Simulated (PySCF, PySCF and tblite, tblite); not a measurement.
**C6H11NO: a path driven as rotation about a bond, and NMR exchange**

Aim: the barrier and rate of rotation about a bond in C6H11NO (`C=C(CC=O)N(C)C`), and what it does to NMR lines.

Computed with tblite 0.8.0 (tight binding) and PySCF 2.14.0 (DFT, with response routines of our own); each step states its level. Atoms count from 0 throughout.

## 1. The molecule as given

19 atoms, charge 0, multiplicity 1; geometry from: force field or distance geometry start.

Bonds of the start (Å): C0–C1 1.36, C0–H8 1.08, C0–H9 1.09, C1–C2 1.53, C1–N5 1.40, C2–C3 1.51, C2–H10 1.09, C2–H11 1.10, C3–H12 1.11, C3–O4 1.21, C6–H13 1.09, C6–H14 1.10, C6–H15 1.08, C7–H16 1.09, C7–H17 1.10, C7–H18 1.10, N5–C6 1.47, N5–C7 1.46.

## 2. GFN2-xTB relaxation, start minimum

The job: settings as JSON, then the geometry in Å.

```
{"job": {"xc": "GFN2-xTB", "basis": "xTB", "kind": "relax"}, "charge": 0, "multiplicity": 1}
C      0.025000    -0.771600     1.903500
C      0.106300    -0.016900     0.778600
C      1.288900     0.944300     0.701800
C      2.282100     0.440700    -0.312500
O      2.717900     1.103800    -1.228700
N     -0.827800    -0.080900    -0.265300
C     -0.692200     0.708700    -1.501600
C     -1.851900    -1.115500    -0.323000
H      0.747100    -0.696900     2.709400
H     -0.795700    -1.473700     2.070000
H      1.802400     1.040400     1.654300
H      0.944400     1.950100     0.424700
H      2.654000    -0.587600    -0.115300
H     -1.648000     0.789700    -2.023200
H     -0.372700     1.739300    -1.294100
H      0.019200     0.229300    -2.163100
H     -1.398800    -2.111900    -0.327600
H     -2.537100    -1.044200     0.529300
H     -2.473100    -1.037800    -1.224700
```

The run is started by

```console
$ OMP_NUM_THREADS=1 python ens_run.py task.json out
```

One launch serves the whole session.

Standard output:

```text
step      E/eV     max force
  0    -690.79257    1.105
  1    -690.84201    1.326
  2    -690.87630    0.585
  3    -690.90537    0.542
  4    -690.93295    0.594
  5    -690.94589    0.326
  6    -690.95601    0.215
  7    -690.96032    0.140
  8    -690.96300    0.113
  9    -690.96502    0.112
 10    -690.96727    0.138
 11    -690.96958    0.126
 12    -690.97170    0.151
 13    -690.97347    0.141
 14    -690.97524    0.109
 15    -690.97701    0.102
 16    -690.97835    0.072
 17    -690.97915    0.059
 18    -690.97977    0.051
 19    -690.98050    0.080
 20    -690.98136    0.081
 21    -690.98212    0.052
 22    -690.98278    0.061
 23    -690.98354    0.072
 24    -690.98464    0.091
 25    -690.98594    0.098
 26    -690.98701    0.072
 27    -690.98775    0.071
 28    -690.98836    0.071
 29    -690.98894    0.054
 30    -690.98939    0.038
 31    -690.98968    0.038
 32    -690.98992    0.038
 33    -690.99020    0.046
 34    -690.99054    0.049
 35    -690.99085    0.051
 36    -690.99115    0.051
 37    -690.99149    0.044
 38    -690.99194    0.052
 39    -690.99242    0.048
 40    -690.99286    0.050
 41    -690.99330    0.055
 42    -690.99389    0.058
 43    -690.99474    0.071
 44    -690.99573    0.076
 45    -690.99664    0.074
 46    -690.99754    0.081
 47    -690.99868    0.096
 48    -691.00025    0.114
 49    -691.00203    0.112
 50    -691.00351    0.112
 51    -691.00467    0.084
 52    -691.00549    0.099
 53    -691.00661    0.106
 54    -691.00757    0.067
 55    -691.00883    0.064
 56    -691.00934    0.086
 57    -691.01059    0.088
 58    -691.01153    0.053
 59    -691.01201    0.047
 60    -691.01235    0.047
 61    -691.01267    0.037
 62    -691.01288    0.029
 63    -691.01302    0.034
 64    -691.01320    0.038
 65    -691.01345    0.040
 66    -691.01371    0.045
 67    -691.01396    0.051
 68    -691.01422    0.052
 69    -691.01458    0.060
 70    -691.01504    0.080
 71    -691.01552    0.067
 72    -691.01595    0.047
 73    -691.01634    0.057
 74    -691.01675    0.054
 75    -691.01726    0.051
 76    -691.01785    0.062
 77    -691.01853    0.072
 78    -691.01929    0.064
 79    -691.02012    0.064
 80    -691.02088    0.057
 81    -691.02157    0.063
 82    -691.02219    0.070
 83    -691.02274    0.059
 84    -691.02313    0.054
 85    -691.02345    0.051
 86    -691.02375    0.044
 87    -691.02407    0.053
 88    -691.02434    0.045
 89    -691.02461    0.039
 90    -691.02482    0.041
 91    -691.02502    0.027
 92    -691.02518    0.021
 93    -691.02529    0.019
 94    -691.02538    0.020
 95    -691.02545    0.020
 96    -691.02552    0.021
 97    -691.02558    0.019
 98    -691.02565    0.020
 99    -691.02575    0.020
100    -691.02586    0.028
101    -691.02599    0.032
102    -691.02614    0.034
103    -691.02635    0.034
104    -691.02666    0.041
105    -691.02710    0.060
106    -691.02764    0.066
107    -691.02819    0.056
108    -691.02866    0.044
109    -691.02898    0.067
110    -691.02939    0.044
111    -691.02976    0.039
112    -691.03000    0.027
113    -691.03016    0.028
114    -691.03035    0.031
115    -691.03056    0.036
116    -691.03081    0.030
117    -691.03097    0.028
118    -691.03113    0.031
119    -691.03125    0.034
120    -691.03139    0.033
121    -691.03152    0.018
122    -691.03158    0.013
123    -691.03162    0.015
124    -691.03166    0.014
125    -691.03170    0.016
126    -691.03175    0.016
127    -691.03179    0.015
128    -691.03183    0.012
129    -691.03185    0.010
130    -691.03187    0.012
131    -691.03189    0.009
132    -691.03191    0.009
133    -691.03192    0.007
134    -691.03193    0.005
135    -691.03193    0.005
136    -691.03194    0.004
137    -691.03194    0.005
138    -691.03194    0.005
139    -691.03195    0.005
140    -691.03195    0.005
141    -691.03195    0.005
142    -691.03195    0.006
143    -691.03196    0.006
144    -691.03196    0.005
145    -691.03196    0.005
146    -691.03197    0.006
147    -691.03197    0.005
148    -691.03198    0.004
149    -691.03198    0.004
150    -691.03198    0.004
151    -691.03199    0.006
152    -691.03199    0.007
153    -691.03200    0.007
154    -691.03201    0.006
155    -691.03201    0.005
156    -691.03202    0.004
157    -691.03202    0.005
158    -691.03203    0.005
159    -691.03203    0.006
160    -691.03204    0.004
161    -691.03204    0.003
162    -691.03204    0.002
```

Gain 0.239 eV; displacement 0.44 Å root mean square.

## 3. Relaxed scan, rotation

The job: settings as JSON, then the geometry in Å.

```
{"job": {"xc": "GFN2-xTB", "basis": "xTB", "coordinate": [["t", [0, 1, 5, 6], 0.25], ["t", [0, 1, 5, 7], 0.25], ["t", [2, 1, 5, 6], 0.25], ["t", [2, 1, 5, 7], 0.25]], "kind": "drive"}, "charge": 0, "multiplicity": 1}
C      0.163676    -0.991431     1.660977
C      0.097911    -0.047606     0.719778
C      1.116136     1.075231     0.713523
C      2.302051     0.712153    -0.133994
O      2.746809     1.367507    -1.034116
N     -0.899338     0.049050    -0.238215
C     -0.557661     0.409731    -1.597107
C     -1.990530    -0.893125    -0.166148
H      0.902077    -0.938089     2.440061
H     -0.503611    -1.830824     1.704167
H      1.483279     1.207575     1.733439
H      0.674425     2.011926     0.372110
H      2.751685    -0.260455     0.147004
H     -1.441548     0.826097    -2.083349
H      0.229347     1.156030    -1.624548
H     -0.224197    -0.462068    -2.176653
H     -1.698287    -1.908689    -0.464294
H     -2.377593    -0.919992     0.850908
H     -2.784433    -0.553771    -0.831006
```

Standard output:

```text
point  coordinate     E/eV
  0    -51.400     -691.00478
  1    -36.700     -690.93035
  2    -21.600     -690.83941
  3     -6.200     -690.77799
  4      9.400     -690.77719
  5     24.700     -690.82870
  6     39.700     -690.89942
  7     54.100     -690.93217
  8     68.800     -690.91763
  9     84.100     -691.00631
 10     98.800     -690.99077
 11    113.600     -690.94731
```

The highest point is number 4, 5.2 kcal/mol above the first.

## 4. Nudged elastic band, leg 1

The job, as its differences from that of step 3:

```diff
@@ -1,2 +1,2 @@
-{"job": {"xc": "GFN2-xTB", "basis": "xTB", "coordinate": [["t", [0, 1, 5, 6], 0.25], ["t", [0, 1, 5, 7], 0.25], ["t", [2, 1, 5, 6], 0.25], ["t", [2, 1, 5, 7], 0.25]], "kind": "drive"}, "charge": 0, "multiplicity": 1}
+{"job": {"xc": "GFN2-xTB", "basis": "xTB", "kind": "neb"}, "charge": 0, "multiplicity": 1}
 C      0.163676    -0.991431     1.660977
```

Standard output:

```text
image   E - E0 / eV
  0       0.0000
  1       0.0604
  2       0.1911
  3       0.2655
  4       0.2199
  5       0.1255
  6       0.0944
```

The highest point is number 3, 6.1 kcal/mol above the first.

## 5. Saddle search, leg 1

The job: settings as JSON, then the geometry in Å.

```
{"job": {"xc": "GFN2-xTB", "basis": "xTB", "kind": "saddle"}, "charge": 0, "multiplicity": 1}
C      0.584804    -1.325154     0.932079
C      0.215580    -0.115954     0.539019
C      0.903060     1.138781     1.041504
C      2.198454     1.208882     0.283840
O      2.457092     1.974098    -0.600504
N     -0.799683     0.153350    -0.424970
C     -0.500324    -0.375265    -1.739143
C     -2.129828    -0.187080     0.036766
H      1.361184    -1.473311     1.661940
H      0.119858    -2.214903     0.543246
H      1.105835     1.061987     2.109394
H      0.285566     2.007572     0.820532
H      2.914038     0.418331     0.586591
H     -1.259875    -0.023176    -2.436095
H      0.470120     0.004971    -2.054764
H     -0.478013    -1.474658    -1.772729
H     -2.328516    -1.268875     0.038639
H     -2.262267     0.192026     1.048706
H     -2.857084     0.298376    -0.614051
```

Standard output:

```text
step      E/eV     max force
  0    -690.76657   0.0335
  1    -690.77129   0.2423
  2    -690.76979   0.0872
  3    -690.76791   0.0247
  4    -690.76943   0.0279
  5    -690.77064   0.0342
  6    -690.77162   0.0291
  7    -690.77256   0.0536
  8    -690.77333   0.0892
  9    -690.77402   0.0933
 10    -690.77465   0.0222
 11    -690.77522   0.0570
 12    -690.77489   0.0062
 13    -690.77516   0.0313
 14    -690.77500   0.0073
 15    -690.77509   0.0049
 16    -690.77522   0.0071
 17    -690.77535   0.0071
 18    -690.77555   0.0041
lowest wavenumbers (cm-1): -80.2 41.7 53.0 193.4 204.0 214.1
```

Point group C1; 1 imaginary mode, 80i cm⁻¹, carried by C6, C7, C0. Steps downhill from it reached both ends.

## 6. Nudged elastic band, leg 2

The job: settings as JSON, then the geometry in Å.

```
{"job": {"xc": "GFN2-xTB", "basis": "xTB", "kind": "neb"}, "charge": 0, "multiplicity": 1}
C      1.070733    -1.410029     0.496107
C      0.336742    -0.297237     0.418299
C      0.712564     0.892961     1.283248
C      1.901581     1.532752     0.618409
O      1.908158     2.615081     0.105468
N     -0.645388    -0.067375    -0.534001
C     -0.731656    -0.987077    -1.643238
C     -1.945431     0.423550    -0.131903
H      1.897081    -1.478939     1.179821
H      0.873866    -2.284419    -0.094879
H      0.997266     0.550886     2.278241
H     -0.084903     1.628753     1.354955
H      2.798549     0.883922     0.605766
H     -1.337028    -0.525865    -2.423859
H      0.265192    -1.170937    -2.039005
H     -1.192289    -1.946224    -1.370135
H     -2.633624    -0.404828     0.086500
H     -1.877857     1.047012     0.753947
H     -2.369436     1.019144    -0.942432
```

Standard output:

```text
image   E - E0 / eV
  0       0.0000
  1       0.0152
  2       0.0185
  3       0.0482
  4      -0.0129
  5      -0.0696
  6      -0.0807
```

The highest point is number 3, 1.1 kcal/mol above the first.

## 7. Saddle search, leg 2

The job: settings as JSON, then the geometry in Å.

```
{"job": {"xc": "GFN2-xTB", "basis": "xTB", "kind": "saddle"}, "charge": 0, "multiplicity": 1}
C      1.267391    -1.339831     0.295017
C      0.384333    -0.333358     0.355860
C      0.664533     0.751574     1.380846
C      1.776155     1.577175     0.792714
O      1.673180     2.705417     0.403603
N     -0.651247    -0.161890    -0.537123
C     -0.887926    -1.210787    -1.501786
C     -1.820540     0.651430    -0.302413
H      2.104137    -1.359110     0.968915
H      1.215243    -2.151629    -0.402424
H      1.008118     0.286164     2.304674
H     -0.188473     1.387422     1.599474
H      2.725954     1.016402     0.698486
H     -1.628966    -0.866227    -2.220613
H      0.030922    -1.440622    -2.038792
H     -1.260059    -2.128226    -1.027783
H     -2.685493     0.035457    -0.024609
H     -1.663357     1.387887     0.476792
H     -2.063904     1.192752    -1.220840
```

Standard output:

```text
step      E/eV     max force
  0    -690.88936   0.0619
  1    -690.90423   0.0593
  2    -690.91587   0.1514
  3    -690.90831   0.0437
  4    -690.91283   0.0906
  5    -690.91041   0.0257
  6    -690.91322   0.0233
  7    -690.91685   0.0409
  8    -690.91954   0.0579
  9    -690.92271   0.0352
 10    -690.92674   0.0624
 11    -690.92986   0.0332
 12    -690.93365   0.0650
 13    -690.93138   0.0344
 14    -690.93277   0.0554
 15    -690.93414   0.0346
 16    -690.93555   0.0308
 17    -690.93715   0.1075
 18    -690.93630   0.0226
 19    -690.93703   0.0501
 20    -690.93656   0.0078
 21    -690.93686   0.0102
 22    -690.93713   0.0203
 23    -690.93740   0.0261
 24    -690.93755   0.0062
 25    -690.93756   0.0022
lowest wavenumbers (cm-1): -24.4 36.8 85.2 98.8 208.6 233.6
```

Point group C1; 1 imaginary mode, 24i cm⁻¹, carried by O4, C7, C2. Steps downhill from it reached both ends.

## 8. Shieldings, start: PBE0/pcSseg-1

The job: settings as JSON, then the geometry in Å.

```
{"job": {"kind": "nmr", "xc": "PBE0", "basis": "pcSseg-1", "pop": false}, "charge": 0, "multiplicity": 1}
C      0.163676    -0.991431     1.660977
C      0.097911    -0.047606     0.719778
C      1.116136     1.075231     0.713523
C      2.302051     0.712153    -0.133994
O      2.746809     1.367507    -1.034116
N     -0.899338     0.049050    -0.238215
C     -0.557661     0.409731    -1.597107
C     -1.990530    -0.893125    -0.166148
H      0.902077    -0.938089     2.440061
H     -0.503611    -1.830824     1.704167
H      1.483279     1.207575     1.733439
H      0.674425     2.011926     0.372110
H      2.751685    -0.260455     0.147004
H     -1.441548     0.826097    -2.083349
H      0.229347     1.156030    -1.624548
H     -0.224197    -0.462068    -2.176653
H     -1.698287    -1.908689    -0.464294
H     -2.377593    -0.919992     0.850908
H     -2.784433    -0.553771    -0.831006
```

Standard output:

```text
coarse grid: 15488 points
cycle   1  E = -364.5244094768  dE =  1.114e+00  |g| = 8.060e-01  |ddm| = 3.786e+00
cycle   2  E = -364.1582374412  dE =  3.662e-01  |g| = 1.593e+00  |ddm| = 1.971e+00
cycle   3  E = -364.6541361045  dE = -4.959e-01  |g| = 1.729e-01  |ddm| = 1.490e+00
cycle   4  E = -364.6609294067  dE = -6.793e-03  |g| = 5.420e-02  |ddm| = 2.036e-01
cycle   5  E = -364.6615814474  dE = -6.520e-04  |g| = 1.407e-02  |ddm| = 5.638e-02
cycle   6  E = -364.6616211113  dE = -3.966e-05  |g| = 6.734e-03  |ddm| = 1.721e-02
cycle   7  E = -364.6616310833  dE = -9.972e-06  |g| = 1.748e-03  |ddm| = 6.796e-03
final grid: 148544 points
cycle   8  E = -364.7187820375  dE = -3.698e-05  |g| = 1.337e-02  |ddm| = 3.502e-02
cycle   9  E = -364.7186994924  dE =  8.255e-05  |g| = 2.456e-02  |ddm| = 2.908e-02
cycle  10  E = -364.7188187437  dE = -1.193e-04  |g| = 2.936e-03  |ddm| = 1.930e-02
cycle  11  E = -364.7188205970  dE = -1.853e-06  |g| = 2.121e-04  |ddm| = 2.225e-03
cycle  12  E = -364.7188206031  dE = -6.183e-09  |g| = 1.558e-04  |ddm| = 3.659e-04
cycle  13  E = -364.7188206079  dE = -4.765e-09  |g| = 4.035e-05  |ddm| = 1.369e-04
cycle  14  E = -364.7188206082  dE = -3.043e-10  |g| = 1.585e-05  |ddm| = 5.049e-05
converged SCF energy = -364.7188206082

GIAO shielding tensors (ppm)
atom      isotropic    diamagn.    paramagn.     s11        s22        s33       span
  0 C       94.505     256.083    -161.578     16.085    105.948    161.482    145.397
  1 C       35.997     257.076    -221.079    -75.202     55.448    127.744    202.946
  2 C      128.856     250.879    -122.022    106.777    133.211    146.581     39.804
  3 C      -22.085     249.503    -271.589   -113.482    -36.795     84.021    197.502
  4 O     -367.068     397.094    -764.162   -989.578   -446.025    334.400   1323.978
  5 N      183.636     328.992    -145.356    124.005    192.169    234.734    110.729
  6 C      146.363     249.277    -102.913    125.152    131.718    182.220     57.069
  7 C      145.105     247.058    -101.953    122.932    129.814    182.569     59.637
  8 H       27.508      32.370      -4.862     25.241     26.115     31.168      5.927
  9 H       27.724      33.486      -5.763     24.588     25.916     32.667      8.079
 10 H       28.488      30.686      -2.198     24.749     28.075     32.640      7.891
 11 H       28.640      31.977      -3.337     26.181     28.041     31.699      5.518
 12 H       21.900      28.864      -6.964     19.425     21.086     25.189      5.764
 13 H       29.239      31.163      -1.924     25.017     26.995     35.703     10.686
 14 H       28.464      32.753      -4.289     22.926     28.955     33.510     10.584
 15 H       29.729      31.787      -2.058     26.392     26.736     36.059      9.666
 16 H       29.308      30.957      -1.648     25.907     26.803     35.215      9.308
 17 H       28.801      30.902      -2.101     24.891     26.693     34.820      9.929
 18 H       29.169      30.137      -0.968     24.731     27.472     35.302     10.571
```

It took 26 s on 1 thread of Arm Neoverse V1, shared host; peak memory 0.91 GiB.

In short: HOMO -5.99 eV, LUMO -0.79 eV; dipole 2.23 D.

## 9. Shieldings, saddle of leg 1: PBE0/pcSseg-1

The job: settings as JSON, then the geometry in Å.

```
{"job": {"kind": "nmr", "xc": "PBE0", "basis": "pcSseg-1", "pop": false}, "charge": 0, "multiplicity": 1}
C      0.559233    -1.355116     0.947574
C      0.221998    -0.139787     0.545997
C      0.916128     1.105727     1.054717
C      2.174458     1.284160     0.251120
O      2.417042     2.202472    -0.477603
N     -0.776689     0.143396    -0.433526
C     -0.486367    -0.418936    -1.735708
C     -2.117740    -0.155904     0.024496
H      1.323932    -1.519668     1.686275
H      0.074144    -2.235349     0.560798
H      1.189102     0.983206     2.103526
H      0.267615     1.970876     0.922455
H      2.884406     0.440443     0.370355
H     -1.193163    -0.006221    -2.455203
H      0.520457    -0.124727    -2.028814
H     -0.557961    -1.516262    -1.765605
H     -2.312373    -1.234411     0.122138
H     -2.274550     0.314352     0.994082
H     -2.829672     0.261752    -0.687074
```

Standard output:

```text
coarse grid: 15488 points
cycle   1  E = -364.5130475018  dE =  1.063e+00  |g| = 7.983e-01  |ddm| = 3.782e+00
cycle   2  E = -364.1434223481  dE =  3.696e-01  |g| = 1.596e+00  |ddm| = 2.042e+00
cycle   3  E = -364.6400611424  dE = -4.966e-01  |g| = 1.706e-01  |ddm| = 1.547e+00
cycle   4  E = -364.6465663489  dE = -6.505e-03  |g| = 5.591e-02  |ddm| = 1.993e-01
cycle   5  E = -364.6472779960  dE = -7.116e-04  |g| = 1.224e-02  |ddm| = 5.739e-02
cycle   6  E = -364.6473032764  dE = -2.528e-05  |g| = 5.657e-03  |ddm| = 1.410e-02
cycle   7  E = -364.6473094864  dE = -6.210e-06  |g| = 1.489e-03  |ddm| = 5.594e-03
final grid: 148544 points
cycle   8  E = -364.7051948436  dE = -2.983e-05  |g| = 1.364e-02  |ddm| = 3.757e-02
cycle   9  E = -364.7051159110  dE =  7.893e-05  |g| = 2.462e-02  |ddm| = 2.710e-02
cycle  10  E = -364.7052316307  dE = -1.157e-04  |g| = 3.113e-03  |ddm| = 1.813e-02
cycle  11  E = -364.7052337012  dE = -2.071e-06  |g| = 2.555e-04  |ddm| = 2.329e-03
cycle  12  E = -364.7052337100  dE = -8.836e-09  |g| = 1.682e-04  |ddm| = 3.563e-04
cycle  13  E = -364.7052337167  dE = -6.688e-09  |g| = 4.282e-05  |ddm| = 1.753e-04
cycle  14  E = -364.7052337171  dE = -4.011e-10  |g| = 1.532e-05  |ddm| = 4.933e-05
converged SCF energy = -364.7052337171

GIAO shielding tensors (ppm)
atom      isotropic    diamagn.    paramagn.     s11        s22        s33       span
  0 C       68.023     255.803    -187.779    -54.953     87.062    171.962    226.915
  1 C       21.290     258.566    -237.276   -104.547     49.245    119.172    223.719
  2 C      125.887     249.009    -123.122    100.605    132.818    144.239     43.634
  3 C      -14.945     248.361    -263.306   -107.608    -18.108     80.882    188.490
  4 O     -356.558     396.514    -753.073   -956.374   -436.646    323.346   1279.720
  5 N      216.624     326.325    -109.701    168.049    225.072    256.753     88.704
  6 C      139.658     248.192    -108.534    111.873    125.373    181.729     69.856
  7 C      139.714     246.968    -107.254    110.586    126.621    181.936     71.349
  8 H       26.142      32.114      -5.972     22.869     25.425     30.132      7.263
  9 H       26.086      32.906      -6.820     22.176     24.738     31.345      9.169
 10 H       28.413      30.478      -2.066     25.250     27.336     32.652      7.402
 11 H       28.710      31.648      -2.938     26.210     28.829     31.091      4.882
 12 H       21.997      28.537      -6.540     19.851     21.255     24.886      5.034
 13 H       29.326      31.052      -1.727     25.253     26.719     36.004     10.751
 14 H       29.255      32.052      -2.797     24.686     28.114     34.965     10.279
 15 H       29.400      31.696      -2.296     25.526     28.012     34.663      9.137
 16 H       29.386      30.893      -1.507     25.441     28.005     34.711      9.270
 17 H       29.067      30.957      -1.891     24.934     27.154     35.113     10.179
 18 H       29.222      30.417      -1.195     24.929     26.807     35.928     10.999
```

Run time: 26 s. Hardware: 1 thread of Arm Neoverse V1, shared host; peak memory 0.91 GiB.

In short: HOMO -6.42 eV, LUMO -0.83 eV; dipole 3.19 D.

(Continued in part 2 of 2.)
